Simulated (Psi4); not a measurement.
# C2H3ClSi (SMILES ClC1=C[SiH2]1): wB97M-V/def2-SVP

What is the energy change on altering one bond length of C2H3ClSi at wB97M-V/def2-SVP? 

The results are computed with Psi4 1.11.

1 further run of the same task is left out (set aside as unsound or not needed).

## Step 1: The system as given

C2H3ClSi has 7 atoms, charge 0, and is taken as a singlet. As SMILES, `ClC1=C[SiH2]1`. Geometry: relaxed at PBE0-D4/def2-TZVP.

Bond lengths: Cl1–C2 1.700 Å, C2–C3 1.327 Å, C2–Si4 1.804 Å, C3–Si4 1.819 Å, C3–H5 1.082 Å, Si4–H6 1.482 Å, Si4–H7 1.482 Å. Some angles: Cl1–C2–C3 135.8°, Cl1–C2–Si4 155.1°, C3–C2–Si4 69.2°, C2–C3–Si4 67.9°, C2–Si4–C3 43.0°, C2–C3–H5 137.0°, Si4–C3–H5 155.1°, C2–Si4–H6 121.6°, C2–Si4–H7 121.6°, C3–Si4–H6 121.6°.

## Step 2: A single-point energy at wB97M-V/def2-SVP

job.inp reads:

```
memory 2.2 GB

molecule geom {
  0 1
  Cl    -2.20946778    -4.33370892     0.77762230
  C     -0.67652195    -1.54938645     0.30840330
  C      1.58132282    -0.62360962     0.88193518
  Si    -0.35130009     1.64708529    -0.82940080
  H      3.26450188    -1.27329746     1.84361681
  H     -1.58321255     3.80080615     0.47016386
  H      0.09032891     2.20379861    -3.53870114
  units au
  symmetry c1
}

set basis def2-SVP
set puream true
set e_convergence 1e-09
set d_convergence 1e-08
set scf_type pk
set dft_radial_points 99
set dft_spherical_points 590

e, wfn = energy('wb97m-v', return_wfn=True)
print_variables()
```

Run with:

```console
$ psi4 -i job.inp -o job.out -n 1
```

job.out, cut to the lines that bear on the results:

```text
[...]
  Running in c1 symmetry.
[...]
  Nuclear repulsion =  179.922318783884947
[...]
  Multiplicity = 1
[...]
  Nalpha       = 23
  Nbeta        = 23
[...]
    Number of basis functions: 79
[...]
   @RKS iter   1:  -827.14630976659510   -1.40317e-01   5.66044e-03 ADIIS/DIIS
[...]
   @RKS iter  12:  -827.25790173098653   -5.22959e-12   5.75885e-09 DIIS
[...]
    Orbital Energies [Eh]
    ---------------------
    Doubly Occupied:
       1A   -101.850023     2A    -66.416651     3A    -10.414260
       4A    -10.372680     5A     -9.651079     6A     -7.363180
       7A     -7.354020     8A     -7.353059     9A     -5.463596
      10A     -3.781859    11A     -3.781537    12A     -3.779967
      13A     -0.998728    14A     -0.905715    15A     -0.658011
      16A     -0.626939    17A     -0.572629    18A     -0.499245
      19A     -0.486747    20A     -0.446256    21A     -0.399290
      22A     -0.362499    23A     -0.361716
[...]
  @RKS Final Energy:  -827.25790173098653
   => Energetics <=
    Nuclear Repulsion Energy =            179.9223187838849469
    One-Electron Energy =               -1497.7353419594469415
    Two-Electron Energy =                 536.4899021676327493
    DFT Exchange-Correlation Energy =     -46.1215021446202655
    Empirical Dispersion Energy =           0.0000000000000000
    VV10 Nonlocal Energy =                  0.1867214215629856
    Total Energy =                       -827.2579017309865321
[...]
 Multipole Moments:
 ------------------------------------------------------------------------------------
     Multipole            Electronic (a.u.)      Nuclear  (a.u.)        Total (a.u.)
 ------------------------------------------------------------------------------------
 L = 1.  Multiply by 2.5417464519 to convert [e a0] to [Debye]
 Dipole X            :         -2.5291505            2.7853499            0.2561994
 Dipole Y            :         -5.5225775            5.8962282            0.3736507
 Dipole Z            :          1.1443408           -1.1862244           -0.0418836
 Magnitude           :                                                    0.4549804
[...]
```

It took 2.7 min on 1 thread of Intel Xeon Platinum 8259CL at 2.50GHz (Skylake/Cascade Lake), shared host; peak memory 1.2 GiB.

## Step 3: The distorted shape at the same level

calc.py reads:

```python
import psi4

psi4.set_memory(2200000000)
psi4.set_num_threads(1)
psi4.core.set_output_file('psi4.out', False)

m = psi4.geometry("""
Cl    -1.881732    -2.018271     0.004396
C     -1.070532    -0.544871    -0.243904
C      0.124268    -0.054971     0.059596
Si    -0.898432     1.146629    -0.846004
H      1.727500    -0.673800     0.975600
H     -1.550332     2.286329    -0.158304
H     -0.664732     1.441229    -2.279704
symmetry c1
""")

options = {'puream': True, 'e_convergence': 1e-09, 'd_convergence': 1e-08, 'scf_type': 'pk', 'dft_radial_points': 99, 'dft_spherical_points': 590}
psi4.set_options(options)

result = psi4.energy('wb97m-v/def2-SVP', molecule=m)
print(f'wb97m-v/def2-SVP energy: {result:.10f} Eh')
for k, v in sorted(psi4.core.scalar_variables().items()):
    print(f'{k:45s} {v:18.10f}')
```

Run with:

```console
$ python calc.py
```

psi4.out, cut to the lines that bear on the results:

```text
[...]
  Running in c1 symmetry.
[...]
  Nuclear repulsion =  177.189739206301880
[...]
  Multiplicity = 1
[...]
  Nalpha       = 23
  Nbeta        = 23
[...]
    Number of basis functions: 79
[...]
   @RKS iter   1:  -826.97715458241635   -2.26569e-01   5.99346e-03 DIIS/ADIIS
[...]
   @RKS iter  13:  -827.12602762608810    0.00000e+00   2.70737e-09 DIIS
[...]
    Orbital Energies [Eh]
    ---------------------
    Doubly Occupied:
       1A   -101.857020     2A    -66.431488     3A    -10.422412
       4A    -10.411884     5A     -9.657928     6A     -7.370236
       7A     -7.360671     8A     -7.359895     9A     -5.478157
      10A     -3.796915    11A     -3.795882    12A     -3.794177
      13A     -1.005328    14A     -0.911927    15A     -0.638465
      16A     -0.610073    17A     -0.520380    18A     -0.506204
      19A     -0.467401    20A     -0.453604    21A     -0.401553
      22A     -0.367074    23A     -0.345080
[...]
  @RKS Final Energy:  -827.12602762608810
   => Energetics <=
    Nuclear Repulsion Energy =            177.1897392063018799
    One-Electron Energy =               -1491.9501178745360903
    Two-Electron Energy =                 533.4424783477704750
    DFT Exchange-Correlation Energy =     -45.9947664603015838
    Empirical Dispersion Energy =           0.0000000000000000
    VV10 Nonlocal Energy =                  0.1866391546771309
    Total Energy =                       -827.1260276260881028
[...]
 Multipole Moments:
 ------------------------------------------------------------------------------------
     Multipole            Electronic (a.u.)      Nuclear  (a.u.)        Total (a.u.)
 ------------------------------------------------------------------------------------
 L = 1.  Multiply by 2.5417464519 to convert [e a0] to [Debye]
 Dipole X            :         -3.5139714            3.4380118           -0.0759596
 Dipole Y            :         -5.1754017            5.6443084            0.4689067
 Dipole Z            :          0.5948376           -0.8133271           -0.2184895
 Magnitude           :                                                    0.5228585
[...]
```

The script printed:

```text
wb97m-v/def2-SVP energy: -827.1260276261 Eh
CURRENT ENERGY                                   -827.1260276261
CURRENT REFERENCE ENERGY                         -827.1260276261
DD SOLVATION ENERGY                                 0.0000000000
DFT FUNCTIONAL TOTAL ENERGY                      -827.1260276261
DFT TOTAL ENERGY                                 -827.1260276261
DFT VV10 ENERGY                                     0.1866391547
DFT XC ENERGY                                     -45.9947664603
GRID ELECTRONS ALPHA                               22.9999999709
GRID ELECTRONS BETA                                22.9999999709
GRID ELECTRONS TOTAL                               45.9999999419
NUCLEAR REPULSION ENERGY                          177.1897392063
ONE-ELECTRON ENERGY                             -1491.9501178745
PCM POLARIZATION ENERGY                             0.0000000000
PE ENERGY                                           0.0000000000
SCF ITERATION ENERGY                             -827.1260276261
SCF ITERATIONS                                     13.0000000000
SCF TOTAL ENERGY                                 -827.1260276261
TWO-ELECTRON ENERGY                               533.4424783478
XC GRID RADIAL POINTS                              99.0000000000
XC GRID SPHERICAL POINTS                          590.0000000000
XC GRID TOTAL POINTS                           387835.0000000000
```

Wall time 2.9 min (1 thread of Intel Xeon Platinum 8259CL at 2.50GHz (Skylake/Cascade Lake), shared host); peak memory 1.2 GiB.

## Step 4: What came out

At wB97M-V/def2-SVP:

| quantity | value |
| --- | --- |
| first shape: total energy | -827.25790 Eh |
| first shape: dipole moment | 1.16 D |
| first shape: HOMO energy | -9.84 eV |
| first shape: LUMO energy | 1.90 eV |
| first shape: HOMO–LUMO gap | 11.74 eV |
| distorted shape: total energy | -827.12603 Eh |
| distorted shape: dipole moment | 1.33 D |
| distorted shape: HOMO energy | -9.39 eV |
| distorted shape: LUMO energy | -0.53 eV |
| distorted shape: HOMO–LUMO gap | 8.86 eV |
| energy change with the C3–H5 bond stretched from 1.082 to 1.947 Å | 3.588 eV |

What this shows: With the C3–H5 bond stretched from 1.082 to 1.947 Å the energy rises by 3.59 eV (83 kcal/mol). The first shape isn't relaxed at this level, so the change isn't measured from a minimum. A restricted reference can't describe the breaking bond well at this length.
